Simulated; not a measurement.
# BeZnSe2: what a guessed cell relaxes into, part 3 of 3

Aim: relax a trial structure of BeZnSe2 and see where it ends.

DFT PBE, scalar-relativistic, plane waves, PAW.

## (5) Variant: mp_grid.grid [6, 6, 4], preconditioner kerker_dos, dr2_threshold 1.0e-11

The input, input.yaml:

```yaml
crystal:
  lattice:
    - [4.6603132532, 0.0, 0.0]
    - [-2.3301566266, 4.0359496669, 0.0]
    - [0.0, 0.0, 5.5228816526]
  atoms:
    - { symbol: Be, position: [0.3333333333, 0.6666666667, 0.0] }
    - { symbol: Zn, position: [0.6666666667, 0.3333333333, 0.5] }
    - { symbol: Se, position: [0.6666666667, 0.3333333333, 0.0] }
    - { symbol: Se, position: [0.0, 0.0, 0.0] }
basis:
  ecutwfc: 420
kpoints:
  mp_grid: { grid: [6, 6, 4] }
hamiltonian:
  xc: pbe
scf:
  occupations: { method: gaussian, width: 0.1 }
  mixing: { preconditioner: kerker_dos }
  convergence: { dr2_threshold: 1.0e-11 }
output:
  forces: true
  eigenvalues: true
  stress: true
relax:
  adjacent_minimum: "off"
  f_tol: 0.01
  max_steps: 80
  cell: { stress_tol: 0.05 }
```

On the command line:

```console
$ dft run input.yaml --threads 1 --pin off --max-ram 2560MiB --backend cpu --events-out ev --progress --plain --runs-dir out
```

Standard output, cut to the lines that bear on the results:

```text
Warning: RAYON_NUM_THREADS=1 ignored (pool sized by the plan → 1); use --threads N
[...]
Pseudopotentials: kind: paw
Pseudopotential: Be, paw, valence charge 2, recommended cutoff 420 eV (normal), Be.paw
Pseudopotential: Zn, paw, valence charge 12, recommended cutoff 420 eV (normal), Zn.paw
Pseudopotential: Se, paw, valence charge 16, recommended cutoff 420 eV (normal), Se.paw
Functional definition: PBE
[...]
Crystal: 4 atoms, lattice volume = 103.879 Å³
[...]
  cell:  # Å, volume = 104.1139 Å³
    - [4.666016011590985, 0.0, 0.0]
    - [-2.3330080057954925, 4.040888400502738, 0.0]
    - [0.0, 0.0, 5.5218630612982365]
  atoms:
    - { symbol: Be, position: [0.3333333333333333, 0.6666666666666665, 0.0] }
    - { symbol: Zn, position: [0.6666666666666666, 0.3333333333333332, 0.5] }
    - { symbol: Se, position: [0.6666666666666666, 0.3333333333333332, 0.0] }
    - { symbol: Se, position: [1.734723475815249e-17, -9.251858538489117e-17, 0.0] }
```

Run time: 23 s. Hardware: 1 thread of Intel Xeon Platinum 8488C (Sapphire Rapids), shared host; peak memory 0.41 GiB.

```tsv
run	ending	energy change	pressure (GPa)	gap (eV)	force (eV/Å)	cycles	time
step 4	converged	0	0.0	0.00	0.00	-	2.5 min
variant	converged	+37.0 meV/atom	0.0	0.00	0.00	-	23 s
```

Changing the k-point mesh, mixing and convergence setting moves the energy by +37.0 meV/atom, and the final volume goes from 99.66 to 104.11 Å³. Sampling errors of the energy have no fixed sign. Of the settings changed, the mesh is the one that moves energies this far. The variant is not converged in its settings.

## (6) Relaxing again on a mesh for the new cell

The input, input.yaml:

```yaml
crystal:
  lattice:
    - [4.7193719528, 0.0, 0.0]
    - [-2.3596859764, 4.087096001, 0.0]
    - [0.0, 0.0, 5.1665704901]
  atoms:
    - { symbol: Be, position: [0.3333333333, 0.6666666667, 0.0] }
    - { symbol: Zn, position: [0.6666666667, 0.3333333333, 0.5] }
    - { symbol: Se, position: [0.6666666667, 0.3333333333, 0.0] }
    - { symbol: Se, position: [0.0, 0.0, 0.0] }
basis:
  ecutwfc: 420
kpoints:
  mp_grid: { grid: [12, 12, 10] }
hamiltonian:
  xc: pbe
scf:
  occupations: { method: gaussian, width: 0.1 }
output:
  forces: true
  stress: true
  eigenvalues: true
  write_density: true
  write_potential: true
  elf: true
  volumetric_format: npy
relax:
  adjacent_minimum: "off"
  f_tol: 0.01
  max_steps: 80
  cell: { stress_tol: 0.05 }
```

On the command line:

```console
$ dft run input.yaml --threads 1 --pin off --max-ram 2560MiB --backend cpu --events-out ev --progress --plain --runs-dir out
```

Standard output:

```text
Warning: RAYON_NUM_THREADS=1 ignored (pool sized by the plan → 1); use --threads N
[... 10 set-up lines as earlier in the session ...]
Crystal: 4 atoms, lattice volume = 99.656 Å³
Basis set: ecut = 420 eV, 1907 PW (Γ), exchange–correlation on 64×64×72 points (8 copies of the dense FFT grid, shifted against one another)
Bands: 28, of which v1, the nominal top of the filled ones, is band 23 counted from 1 (22 counted from 0)
[... 1 set-up line as earlier in the session ...]
Space group: P-6m2 (ITA 187), of the structure as read, at distance tolerance 4.6e-5 Å
k-points: 114 of 1440 (time reversal used)
[... 10 set-up lines as earlier in the session ...]
SCF iter   1: F=—  HF=-14347.440806 eV  |F-HF|=—  |Δ(HF+E_count)|=         —  Δρ=3.75e-3  dr2=3.62e-2  ethr=1.77e-3  ⟨swp⟩=5.8  Hψ=13796  notcnv=0
preconditioner: auto → LDOS  [metal: Δε(μ)=0.023 eV  Ē_g=8.805 eV  σ=0.100 eV  W_gap=0.13  n_scr=20 (ndim 8)  ℏωp=19.0 eV  f_vac=0.130  D(μ)=1.46/eV (n_scr^D=8)  β→1.0]
SCF iter   2: F=—  HF=-14347.435228 eV  |F-HF|=—  |Δ(HF+E_count)|=   5.58e-3  Δρ=1.58e-3  dr2=3.31e-3  ethr=7.87e-5  ⟨swp⟩=2.0  Hψ=4822  notcnv=0  defer=46
SCF iter   3: F=—  HF=-14347.434864 eV  |F-HF|=—  |Δ(HF+E_count)|=   3.64e-4  Δρ=9.13e-4  dr2=7.88e-4  ethr=7.19e-6  ⟨swp⟩=2.0  Hψ=5690  notcnv=0  defer=46
SCF iter   4: F=—  HF=-14347.434651 eV  |F-HF|=—  |Δ(HF+E_count)|=   2.13e-4  Δρ=5.20e-4  dr2=2.43e-4  ethr=1.71e-6  ⟨swp⟩=2.0  Hψ=5175  notcnv=0  defer=46
SCF iter   5: F=—  HF=-14347.434568 eV  |F-HF|=—  |Δ(HF+E_count)|=   8.26e-5  Δρ=8.31e-5  dr2=1.21e-5  ethr=5.28e-7  ⟨swp⟩=2.0  Hψ=4377  notcnv=0  defer=46
SCF iter   6: F=—  HF=-14347.434553 eV  |F-HF|=—  |Δ(HF+E_count)|=   1.59e-5  Δρ=3.33e-5  dr2=1.78e-6  ethr=2.63e-8  ⟨swp⟩=2.0  Hψ=5202  notcnv=0  defer=46
SCF iter   7: F=—  HF=-14347.434554 eV  |F-HF|=—  |Δ(HF+E_count)|=   1.87e-6  Δρ=7.88e-6  dr2=1.40e-7  ethr=3.87e-9  ⟨swp⟩=2.2  Hψ=4518  notcnv=0  defer=46
SCF iter   8: F=-14347.434555 eV  HF=-14347.434555 eV  |F-HF|=1.54e-8  |Δ(HF+E_count)|=   1.48e-7  Δρ=2.93e-6  dr2=1.90e-8  ethr=2.17e-10  ⟨swp⟩=10.8  Hψ=24687  notcnv=0
SCF 1 converged in 8 iterations: F = -14347.434555 eV  dr2 = 1.90e-8
relax step   1: F+E_penalty+E_count = -14347.43455461 eV  Δ(F+E_penalty+E_count) = +0.000e0 eV  max|allowed force component| = 1.480e-16 eV/Å  Δτ_max = 0.0000 Å  P = -0.046 GPa  Ω = 99.656 Å³  (8 SCF iters, dr2 threshold 1.00e-7 eV, accepted)
Crystal: 4 atoms, lattice volume = 99.671 Å³
Basis set: ecut = 420 eV, 1931 PW (Γ), exchange–correlation on 64×64×72 points (8 copies of the dense FFT grid, shifted against one another)
[... 2 set-up lines as earlier in the session ...]
iter 1 solved again at ethr=3.23e-7 eV; its pass at ethr=3.10e-3 eV (dr2=1.49e-4 eV) is discarded
SCF iter   1: F=—  HF=-14347.436824 eV  |F-HF|=—  |Δ(HF+E_count)|=         —  Δρ=3.17e-4  dr2=1.07e-4  ethr=3.23e-7  ⟨swp⟩=3.1  Hψ=17509  notcnv=0
preconditioner: auto → LDOS  [metal: Δε(μ)=0.019 eV  Ē_g=8.758 eV  σ=0.100 eV  W_gap=0.11  n_scr=20 (ndim 8)  ℏωp=19.0 eV  f_vac=0.127  D(μ)=1.54/eV (n_scr^D=8)  β→1.0]
SCF iter   2: F=—  HF=-14347.436827 eV  |F-HF|=—  |Δ(HF+E_count)|=   3.69e-6  Δρ=3.83e-4  dr2=8.54e-5  ethr=2.33e-7  ⟨swp⟩=2.0  Hψ=4492  notcnv=0
SCF iter   3: F=—  HF=-14347.436797 eV  |F-HF|=—  |Δ(HF+E_count)|=   3.06e-5  Δρ=1.82e-4  dr2=1.93e-5  ethr=1.86e-7  ⟨swp⟩=2.0  Hψ=4362  notcnv=0
SCF iter   4: F=—  HF=-14347.436786 eV  |F-HF|=—  |Δ(HF+E_count)|=   1.11e-5  Δρ=4.41e-5  dr2=1.31e-6  ethr=4.20e-8  ⟨swp⟩=2.0  Hψ=4178  notcnv=0
SCF iter   5: F=-14347.436785 eV  HF=-14347.436785 eV  |F-HF|=9.57e-8  |Δ(HF+E_count)|=   5.82e-7  Δρ=8.44e-6  dr2=7.84e-8  ethr=8.70e-10  ⟨swp⟩=9.8  Hψ=27197  notcnv=0
SCF 2 converged in 5 iterations: F = -14347.436785 eV  dr2 = 7.84e-8
  Residual-converged pass: ⟨swp⟩=1.0  Hψ=3648  notcnv=0  max |occ|·‖R‖ = 7.1e-9 eV (tolerance 1.0e-8 eV)  dr2=7.84e-8  dr2_onsite=5.84e-8  max |Δocc| = 2.5e-11
relax step   2: F+E_penalty+E_count = -14347.43678495 eV  Δ(F+E_penalty+E_count) = -2.230e-3 eV  max|allowed force component| = 1.619e-17 eV/Å  Δτ_max = 0.0000 Å  P = -0.142 GPa  Ω = 99.671 Å³  energy of the carried Pulay correction = +1.923e-6 eV  (5 SCF iters, dr2 threshold 4.00e-7 eV, accepted)
Crystal: 4 atoms, lattice volume = 98.969 Å³
iter 1 solved again at ethr=3.75e-7 eV; its pass at ethr=3.10e-3 eV (dr2=1.72e-4 eV) is discarded
SCF iter   1: F=—  HF=-14347.437418 eV  |F-HF|=—  |Δ(HF+E_count)|=         —  Δρ=3.01e-4  dr2=1.64e-4  ethr=3.75e-7  ⟨swp⟩=3.3  Hψ=17418  notcnv=0
preconditioner: auto → LDOS  [metal: Δε(μ)=0.020 eV  Ē_g=8.787 eV  σ=0.100 eV  W_gap=0.11  n_scr=20 (ndim 8)  ℏωp=19.0 eV  f_vac=0.124  D(μ)=1.52/eV (n_scr^D=8)  β→1.0]
SCF iter   2: F=—  HF=-14347.437375 eV  |F-HF|=—  |Δ(HF+E_count)|=   4.22e-5  Δρ=1.05e-4  dr2=1.77e-5  ethr=3.56e-7  ⟨swp⟩=2.0  Hψ=4600  notcnv=0
SCF iter   3: F=—  HF=-14347.437371 eV  |F-HF|=—  |Δ(HF+E_count)|=   4.19e-6  Δρ=3.28e-5  dr2=9.89e-7  ethr=3.85e-8  ⟨swp⟩=2.0  Hψ=5256  notcnv=0
SCF iter   4: F=—  HF=-14347.437371 eV  |F-HF|=—  |Δ(HF+E_count)|=   2.13e-7  Δρ=2.26e-5  dr2=3.22e-7  ethr=6.80e-10  ⟨swp⟩=9.9  Hψ=29241  notcnv=0
SCF iter   5: F=-14347.437371 eV  HF=-14347.437371 eV  |F-HF|=8.19e-10  |Δ(HF+E_count)|=   1.43e-7  Δρ=3.11e-6  dr2=1.49e-8  ethr=6.80e-10  ⟨swp⟩=9.0  Hψ=20764  notcnv=0
SCF 3 converged in 5 iterations: F = -14347.437371 eV  dr2 = 1.49e-8
relax step   3: F+E_penalty+E_count = -14347.43737089 eV  Δ(F+E_penalty+E_count) = -5.859e-4 eV  max|allowed force component| = 1.538e-16 eV/Å  Δτ_max = 0.0000 Å  P = +0.055 GPa  Ω = 98.969 Å³  energy of the carried Pulay correction = +9.804e-5 eV  (5 SCF iters, dr2 threshold 3.13e-7 eV, accepted)
Crystal: 4 atoms, lattice volume = 99.159 Å³
iter 1 solved again at ethr=2.88e-8 eV; its pass at ethr=3.10e-3 eV (dr2=1.33e-5 eV) is discarded
SCF iter   1: F=—  HF=-14347.437426 eV  |F-HF|=—  |Δ(HF+E_count)|=         —  Δρ=8.05e-5  dr2=1.30e-5  ethr=2.88e-8  ⟨swp⟩=3.3  Hψ=17045  notcnv=0
preconditioner: auto → LDOS  [metal: Δε(μ)=0.014 eV  Ē_g=8.781 eV  σ=0.100 eV  W_gap=0.08  n_scr=20 (ndim 8)  ℏωp=19.0 eV  f_vac=0.124  D(μ)=1.51/eV (n_scr^D=8)  β→1.0]
SCF iter   2: F=—  HF=-14347.437404 eV  |F-HF|=—  |Δ(HF+E_count)|=   2.19e-5  Δρ=3.41e-5  dr2=1.91e-6  ethr=2.82e-8  ⟨swp⟩=2.0  Hψ=4614  notcnv=0
SCF iter   3: F=—  HF=-14347.437404 eV  |F-HF|=—  |Δ(HF+E_count)|=   4.63e-7  Δρ=9.64e-6  dr2=8.98e-8  ethr=4.16e-9  ⟨swp⟩=2.0  Hψ=5263  notcnv=0
SCF iter   4: F=-14347.437403 eV  HF=-14347.437403 eV  |F-HF|=3.26e-8  |Δ(HF+E_count)|=   4.37e-8  Δρ=6.44e-6  dr2=2.46e-8  ethr=8.01e-11  ⟨swp⟩=8.1  Hψ=21259  notcnv=0
SCF 4 converged in 4 iterations: F = -14347.437403 eV  dr2 = 2.46e-8
relax step   4: F+E_penalty+E_count = -14347.43740345 eV  Δ(F+E_penalty+E_count) = -3.257e-5 eV  max|allowed force component| = 1.677e-16 eV/Å  Δτ_max = 0.0000 Å  P = -0.002 GPa  Ω = 99.159 Å³  energy of the carried Pulay correction = +7.202e-5 eV  (4 SCF iters, dr2 threshold 3.69e-8 eV, accepted)
[... 1 set-up line as earlier in the session ...]
iter 1 solved again at ethr=3.10e-7 eV; its pass at ethr=3.10e-3 eV (dr2=1.42e-4 eV) is discarded
SCF iter   1: F=—  HF=-14347.436449 eV  |F-HF|=—  |Δ(HF+E_count)|=         —  Δρ=1.70e-4  dr2=1.08e-6  ethr=3.10e-7  ⟨swp⟩=2.9  Hψ=20740  notcnv=0
SCF iter   2: F=—  HF=-14347.437331 eV  |F-HF|=—  |Δ(HF+E_count)|=   8.82e-4  Δρ=2.69e-5  dr2=6.87e-7  ethr=2.34e-9  ⟨swp⟩=2.3  Hψ=5481  notcnv=0
SCF iter   3: F=—  HF=-14347.437327 eV  |F-HF|=—  |Δ(HF+E_count)|=   3.75e-6  Δρ=2.06e-5  dr2=2.18e-7  ethr=1.49e-9  ⟨swp⟩=2.0  Hψ=4437  notcnv=0
SCF iter   4: F=—  HF=-14347.437329 eV  |F-HF|=—  |Δ(HF+E_count)|=   2.16e-6  Δρ=7.01e-6  dr2=2.04e-8  ethr=4.74e-10  ⟨swp⟩=2.0  Hψ=4268  notcnv=0
SCF iter   5: F=—  HF=-14347.437330 eV  |F-HF|=—  |Δ(HF+E_count)|=   1.30e-6  Δρ=1.52e-6  dr2=3.46e-9  ethr=4.43e-11  ⟨swp⟩=2.2  Hψ=4143  notcnv=0
SCF iter   6: F=—  HF=-14347.437330 eV  |F-HF|=—  |Δ(HF+E_count)|=   3.20e-8  Δρ=3.34e-7  dr2=1.59e-10  ethr=7.53e-12  ⟨swp⟩=2.0  Hψ=5282  notcnv=0
SCF iter   7: F=-14347.437330 eV  HF=-14347.437330 eV  |F-HF|=2.00e-11  |Δ(HF+E_count)|=   1.33e-9  Δρ=9.22e-8  dr2=2.47e-11  ethr=1.00e-12  ⟨swp⟩=5.9  Hψ=15885  notcnv=0
SCF 5 converged in 7 iterations: F = -14347.437330 eV  dr2 = 2.47e-11
relax step   5: F+E_penalty+E_count = -14347.43733045 eV  Δ(F+E_penalty+E_count) = +7.300e-5 eV  max|allowed force component| = 1.688e-16 eV/Å  Δτ_max = 0.0000 Å  P = -0.002 GPa  Ω = 99.159 Å³  stress off target by 7.56e-3 GPa  SCF on the basis re-selected at this cell (its energy is not comparable with the rows above)  (7 SCF iters)
basis re-selected at this cell: Δ(F+E_penalty+E_count) = +7.300e-5 eV, ΔP = +0.000 GPa vs the last step (what re-selecting the basis moved, of the pressure what is left beyond the Pulay correction that the steps carried, after the strain that the cell walked since its last selection, with what the two solves' SCF thresholds leave and, on support functions, any second-order correction that the steps lacked; it is no measure of the basis error at this ecutwfc). This SCF's stress stands 7.56e-3 GPa from its target on what of the cell is left free (relax.cell.stress_tol is 5.00e-2 GPa) and its largest allowed force component is 1.69e-16 eV/Å (relax.f_tol is 1.00e-2 eV/Å): within both
SCF converged after 7 iterations
Free energy (F): -14347.437330 eV
Harris-Foulkes:  -14347.437330 eV  (|F-HF|=2.00e-11)
Internal energy: -14347.429763 eV  (E = F + TS)
E sigma→0 (E₀):  -14347.433547 eV
Entropy (-TS):   -0.007568 eV (-1.892 meV/atom)
Fermi energy:    5.968930 eV
--- Per-component energies (eV) ---
  E_band       = -858.426315
  E_kinetic    = 379.519686
  E_local      = -7955.722935  (includes V_loc(G=0)·N_el)
  E_nonlocal   = -571.257021
  E_hartree    = 3756.815429
  E_xc         = -361.055363
  E_vxc        = -263.197413  (∫ρ·V_xc dr)
  E_paw        = -5709.981452  (= ΣΔE_a)
  E_vpaw       = 38.601796  (= ΣTr[D̂ρ^β])
  E_aug_tail   = -0.001532  (compensation charges beyond the density's cutoff)
  E_ewald      = -3885.746575
  E_smearing   = -0.007568  (= −TS)
  E_closure    = 0.000000  (closes the sum)
  Σ components = -14347.437330   (vs F -14347.437330, Δ=0.00e0)
--- Forces (eV/Å), atoms counted from 1 ---
  atom   1  Be     0.00000000    -0.00000000    -0.00000000
  atom   2  Zn    -0.00000000     0.00000000     0.00000000
  atom   3  Se     0.00000000     0.00000000     0.00000000
  atom   4  Se     0.00000000    -0.00000000    -0.00000000
  max |Σ_I F_I| component: 4.63e-17 eV/Å
--- Stress (GPa, compression-positive) ---
        0.001218       0.000000      -0.000000
        0.000000       0.001218      -0.000000
        0.000000      -0.000000      -0.007564
  P = ⅓ Tr σ = -0.0017 GPa (-0.017 kbar)
--- Band table (eV; the first three rows and the last of 114) ---
  k-point 0: bands = ["-42.7916", "-42.7916", "-42.7682", "-42.7682", "-42.7628", "-42.1097", "-42.1097", "-41.9613", "-41.9613", "-41.9124", "-9.3938", "-5.2206", "-1.0547", "-1.0547", "-1.0486", "-1.0486", "-0.9415", "0.8930", "1.0534", "1.0534", "3.2441", "3.4712", "3.4712", "5.1978", "5.7081", "9.5850", "11.3038", "11.3038"]
  k-point 1: bands = ["-42.7916", "-42.7916", "-42.7682", "-42.7682", "-42.7628", "-42.1097", "-42.1097", "-41.9613", "-41.9613", "-41.9124", "-9.3864", "-5.2121", "-1.0633", "-1.0633", "-1.0478", "-1.0478", "-0.9990", "0.6919", "1.0718", "1.0718", "3.4785", "3.4785", "3.6141", "5.1816", "5.7386", "9.5179", "10.9831", "10.9831"]
  k-point 2: bands = ["-42.7916", "-42.7916", "-42.7682", "-42.7682", "-42.7628", "-42.1097", "-42.1097", "-41.9613", "-41.9613", "-41.9124", "-9.3669", "-5.1893", "-1.1645", "-1.0848", "-1.0848", "-1.0466", "-1.0466", "0.3499", "1.1197", "1.1197", "3.4983", "3.4983", "4.4092", "5.1576", "5.8577", "9.3561", "10.4176", "10.4176"]
  k-point 113: bands = ["-42.7918", "-42.7916", "-42.7682", "-42.7682", "-42.7627", "-42.1097", "-42.1095", "-41.9613", "-41.9613", "-41.9124", "-8.0981", "-7.2774", "-1.5711", "-1.4744", "-1.0760", "-1.0394", "-1.0376", "-0.5278", "0.8844", "3.2335", "3.3972", "3.6377", "5.4726", "6.7069", "8.5206", "8.7857", "9.6415", "11.0056"]
--- Relaxed structure (4 steps of the walk, 4 accepted, 1 SCFs on fresh bases) ---
  F+E_penalty+E_count = -14347.43733045 eV   max|allowed force component| = 1.688e-16 eV/Å   (the final SCF, on the basis selected at the relaxed cell)
  cell:  # Å, volume = 99.1593 Å³
    - [4.732063772892997, -1.0455776365470597e-32, 6.654378737369492e-19]
    - [-2.3660318864464984, 4.098087439653372, -3.32718936868475e-19]
    - [7.284934766411296e-19, -5.723272732200136e-34, 5.113305902319322]
  atoms:
    - { symbol: Be, position: [0.33333333333333337, 0.6666666666666666, -1.0754598913003768e-35] }
    - { symbol: Zn, position: [0.6666666666666665, 0.33333333333333326, 0.5] }
    - { symbol: Se, position: [0.6666666666666665, 0.33333333333333326, -1.2037062152420224e-35] }
    - { symbol: Se, position: [1.7347234758152484e-17, -9.251858538489118e-17, -1.001812853508656e-34] }
```

Run time: 2.9 min. Hardware: 1 thread of Intel Xeon Platinum 8488C (Sapphire Rapids), shared host; peak memory 0.6 GiB.

Relaxation path:

| step | E - E(step 1) (eV/cell) | largest force component (eV/Å) | pressure (GPa) | volume (Å³) |
| --- | --- | --- | --- | --- |
| 1 | 0.0000 | 0.0000 | -0.05 | 99.66 |
| 2 | -0.0022 | 0.0000 | -0.14 | 99.67 |
| 3 | -0.0028 | 0.0000 | 0.05 | 98.97 |
| 4 | -0.0028 | 0.0000 | 0.00 | 99.16 |
| 5 | -0.0028 | 0.0000 | 0.00 | 99.16 |

Step 1 is the start. Step 5 repeats the geometry before it on a plane-wave basis chosen anew for that cell, so its energy need not be comparable with the rows above.

|  | before | after | change |
| --- | --- | --- | --- |
| a (Å) | 4.719 | 4.732 | +0.3 % |
| b (Å) | 4.719 | 4.732 | +0.3 % |
| c (Å) | 5.167 | 5.113 | -1.0 % |
| volume (Å³/atom) | 24.91 | 24.79 | -0.5 % |
| shortest distance (Å) | 2.583 | 2.557 | -1.0 % |
| space group (0.01 Å) | P-6m2 | P-6m2 | same |

Forces and stress were held to the start's 12 operations: a distortion of lower symmetry was not tested.

Density in a lattice plane of the grid's cell (edges 4.73 and 4.73 Å, at 0.000 of the third edge), which holds Be and Se.

Ten even steps from ' ' (0.05 e/Å³) to '@' (45.31 e/Å³):
```
**--                                      ..--**
..                                          ::::
                                                
                                                
                                                
                                                
                                                
                                                
                                                
                                                
                                ......          
                              ::====::..        
                            ::++%%**::          
                          ..--**##==..          
                          ..::--::..            
                                                
                                                
..::::                                          
****--..                                      --
@@**::                                      ::**
```
Columns run along the first of these edges and rows up along the second, over one cell in 24 and 20 even steps from the bottom left corner. Atoms in the plane (fractional): Be at (0.33, 0.67), Se at (0.67, 0.33), Se at (0.00, 1.00).

ELF in the same plane.

Values, 12 rows by 12 columns:
```
0.41 0.73 0.70 0.48 0.45 0.57 0.57 0.45 0.48 0.70 0.73 0.41
0.73 0.70 0.60 0.58 0.58 0.51 0.58 0.58 0.60 0.70 0.73 0.70
0.51 0.48 0.58 0.52 0.05 0.05 0.52 0.58 0.48 0.51 0.55 0.55
0.31 0.45 0.58 0.05 0.00 0.05 0.58 0.45 0.31 0.30 0.31 0.30
0.49 0.57 0.51 0.05 0.05 0.50 0.57 0.49 0.54 0.59 0.59 0.54
0.60 0.57 0.58 0.52 0.58 0.57 0.60 0.73 0.77 0.74 0.77 0.73
0.49 0.45 0.58 0.58 0.45 0.49 0.73 0.77 0.46 0.46 0.77 0.73
0.31 0.48 0.60 0.48 0.31 0.54 0.77 0.46 0.14 0.46 0.77 0.54
0.51 0.70 0.70 0.51 0.30 0.59 0.74 0.46 0.46 0.74 0.59 0.30
0.73 0.73 0.73 0.55 0.31 0.59 0.77 0.77 0.77 0.59 0.31 0.55
0.41 0.41 0.70 0.55 0.30 0.54 0.73 0.73 0.54 0.30 0.55 0.70
0.13 0.41 0.73 0.51 0.31 0.49 0.60 0.49 0.31 0.51 0.73 0.41
```
Columns run along the first of these edges and rows up along the second, over one cell in 12 and 12 even steps from the bottom left corner. Atoms in the plane (fractional): Be at (0.33, 0.67), Se at (0.67, 0.33), Se at (0.00, 1.00).

Both are smooth fields of the valence electrons: close to the nuclei they are not physical.

Outside the cores ELF peaks at 0.87 beside Se, off the lines to its neighbours, 1.0 Å from Se; 0.80 in the shell around Se, 0.8 Å from Se; 0.63 in the shell around Be, 0.9 Å from Be.

## (7) Results

What follows sums up all 3 parts. Changes of volume or cell count from the first structure of part 1.

```
                              quantity                                                                       value
symmetry at the end (tolerance 0.05 Å)                                                 space group P-6m2 (No. 187)
                     conventional cell  a = 4.732 Å, b = 4.732 Å, c = 5.113 Å, α = 90.00°, β = 90.00°, γ = 120.00°
                                volume                                                               24.79 Å³/atom
              energy over the elements                                                               +0.63 eV/atom
                       gap on the mesh                                                                none (metal)
```

In words: The space group P-6m2 (No. 187) is kept, and the volume per atom grows by 17.7 % from the first guess. The formation energy is positive, so the separate elements lie lower. No finished test with a distortion of lower symmetry is shown, so the end may be a saddle point. Spin polarisation is off in the runs that give these values; a magnetic solution could lie lower.
